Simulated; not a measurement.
# Molecular dynamics of CuSi8Pt8

Input file:

```yaml
accuracy: low
crystal:
  lattice:
    - [-5.633049, -3.607376, 0.0]
    - [5.633049, -3.607376, 0.0]
    - [0.0, 0.0, 5.941987]
  atoms:
    - { symbol: Si, position: [-0.02344118, 0.67345222, 0.08754405] }
    - { symbol: Si, position: [0.95361796, 0.30685515, 0.91777985] }
    - { symbol: Si, position: [0.28659889, 0.43054222, 0.46105858] }
    - { symbol: Si, position: [0.70052221, 0.52736828, 0.58197628] }
    - { symbol: Pt, position: [0.174833, 0.66438267, 0.68912805] }
    - { symbol: Pt, position: [0.8759705, 0.37202787, 0.34753005] }
    - { symbol: Pt, position: [0.88863982, 0.85026803, 0.79774356] }
    - { symbol: Pt, position: [0.11917185, 0.14627119, 0.21801823] }
    - { symbol: Si, position: [0.55371752, 0.20674206, 0.0772771] }
    - { symbol: Si, position: [0.52856036, 0.81548868, 0.88857709] }
    - { symbol: Si, position: [0.76251694, 0.94009395, 0.40664025] }
    - { symbol: Si, position: [0.21734089, 0.03932178, 0.60740346] }
    - { symbol: Pt, position: [0.63228793, 0.13266524, 0.6465288] }
    - { symbol: Pt, position: [0.35674375, 0.88218773, 0.29958225] }
    - { symbol: Pt, position: [0.37203591, 0.35348125, 0.82149699] }
    - { symbol: Pt, position: [0.61164285, 0.63930014, 0.19780609] }
    - { symbol: Cu, position: [0.2191976, 0.53181101, 0.09602921] }
basis:
  ecutwfc: 420.0
kpoints:
  mp_grid: { grid: [2, 2, 2] }
hamiltonian:
  xc: pbe
  dispersion: d3bj
  pseudopotentials: { kind: paw, paw: { folder: soft_1 } }
scf:
  occupations: { method: fermi_dirac, width: 0.15 }
  lower_state_search: "off"
md:
  timestep: 3.0
  n_steps: 300
  ensemble: nvt_langevin
  temperature: 2100.0
  initial_velocities: maxwell_boltzmann
  seed: 6912
  friction: 0.005
```

Run as:

```bash
$ dft run input.yaml --threads 2 --pin off --max-ram 5120MiB --backend cpu --events-out ev --progress --plain --runs-dir out
```

It goes on from the last frame of an earlier run, with new velocities.

Output, in part (step lines):

```
md step     0: t =     0.00 fs  T =  1976.5 K  F+E_penalty+E_count = -111925.19879541 eV  E_kin = 4.343136 eV  (12 SCF iters)
[... lines left out ...]
```

The steps, from the saved trajectory:

```json
{"time (fs)": "0.0", "T (K)": "1976", "potential energy less start (eV)": "0.000"}
{"time (fs)": "30.0", "T (K)": "2057", "potential energy less start (eV)": "-0.043"}
{"time (fs)": "60.0", "T (K)": "1648", "potential energy less start (eV)": "1.187"}
{"time (fs)": "90.0", "T (K)": "1215", "potential energy less start (eV)": "2.646"}
{"time (fs)": "120.0", "T (K)": "1759", "potential energy less start (eV)": "0.756"}
{"time (fs)": "150.0", "T (K)": "1661", "potential energy less start (eV)": "0.982"}
{"time (fs)": "180.0", "T (K)": "2285", "potential energy less start (eV)": "0.321"}
{"time (fs)": "210.0", "T (K)": "1900", "potential energy less start (eV)": "0.676"}
{"time (fs)": "240.0", "T (K)": "1876", "potential energy less start (eV)": "1.472"}
{"time (fs)": "270.0", "T (K)": "1506", "potential energy less start (eV)": "2.515"}
{"time (fs)": "300.0", "T (K)": "1601", "potential energy less start (eV)": "2.434"}
{"time (fs)": "330.0", "T (K)": "1918", "potential energy less start (eV)": "1.123"}
{"time (fs)": "360.0", "T (K)": "2263", "potential energy less start (eV)": "0.820"}
{"time (fs)": "390.0", "T (K)": "2432", "potential energy less start (eV)": "0.826"}
{"time (fs)": "420.0", "T (K)": "1450", "potential energy less start (eV)": "1.731"}
{"time (fs)": "450.0", "T (K)": "1873", "potential energy less start (eV)": "1.078"}
{"time (fs)": "480.0", "T (K)": "2140", "potential energy less start (eV)": "0.522"}
{"time (fs)": "510.0", "T (K)": "2105", "potential energy less start (eV)": "0.655"}
{"time (fs)": "540.0", "T (K)": "1550", "potential energy less start (eV)": "0.930"}
{"time (fs)": "570.0", "T (K)": "1325", "potential energy less start (eV)": "1.730"}
{"time (fs)": "600.0", "T (K)": "1898", "potential energy less start (eV)": "0.607"}
{"time (fs)": "630.0", "T (K)": "1056", "potential energy less start (eV)": "1.919"}
{"time (fs)": "660.0", "T (K)": "1839", "potential energy less start (eV)": "0.511"}
{"time (fs)": "690.0", "T (K)": "1969", "potential energy less start (eV)": "0.605"}
{"time (fs)": "720.0", "T (K)": "1621", "potential energy less start (eV)": "1.189"}
{"time (fs)": "750.0", "T (K)": "1491", "potential energy less start (eV)": "1.771"}
{"time (fs)": "780.0", "T (K)": "1258", "potential energy less start (eV)": "2.656"}
{"time (fs)": "810.0", "T (K)": "1665", "potential energy less start (eV)": "2.004"}
{"time (fs)": "840.0", "T (K)": "1451", "potential energy less start (eV)": "2.175"}
{"time (fs)": "870.0", "T (K)": "1297", "potential energy less start (eV)": "3.067"}
{"time (fs)": "900.0", "T (K)": "1446", "potential energy less start (eV)": "1.727"}
```

The run went to its last step. The mean temperature of the second half is 22 % below the set value. A run of 0.9 ps of so small a system gives no equilibrium averages. Limits of this set-up: coarse k mesh, odd electron count without spin, low accuracy level.

Mean squared displacements from the first frame to the last, about the centre of mass: Si 0.14 Å², Pt 0.24 Å², Cu 0.05 Å².

Last frame:

```xyz
17
Lattice="-5.6330 -3.6074 0.0000 5.6330 -3.6074 0.0000 0.0000 0.0000 5.9420" Properties=species:S:1:pos:R:3
Si 4.320 -2.858 1.359
Si -3.367 -4.335 6.412
Si 1.429 -2.425 3.277
Si -0.624 -4.589 4.212
Pt 3.289 -2.510 4.516
Pt -1.993 -4.354 2.107
Pt 0.209 -6.577 5.670
Pt 0.215 -1.081 1.716
Si -1.579 -2.653 0.602
Si 1.967 -4.811 6.039
Si 1.005 -6.467 3.151
Si -0.696 -1.058 4.168
Pt -2.773 -2.957 4.554
Pt 3.109 -4.975 2.595
Pt 0.423 -3.031 5.389
Pt 0.562 -4.454 2.048
Cu 2.311 -2.680 1.208
```

Time of the run: 32 min on 2 threads of Arm Neoverse V1, on a shared host, peak memory 0.82 GiB.
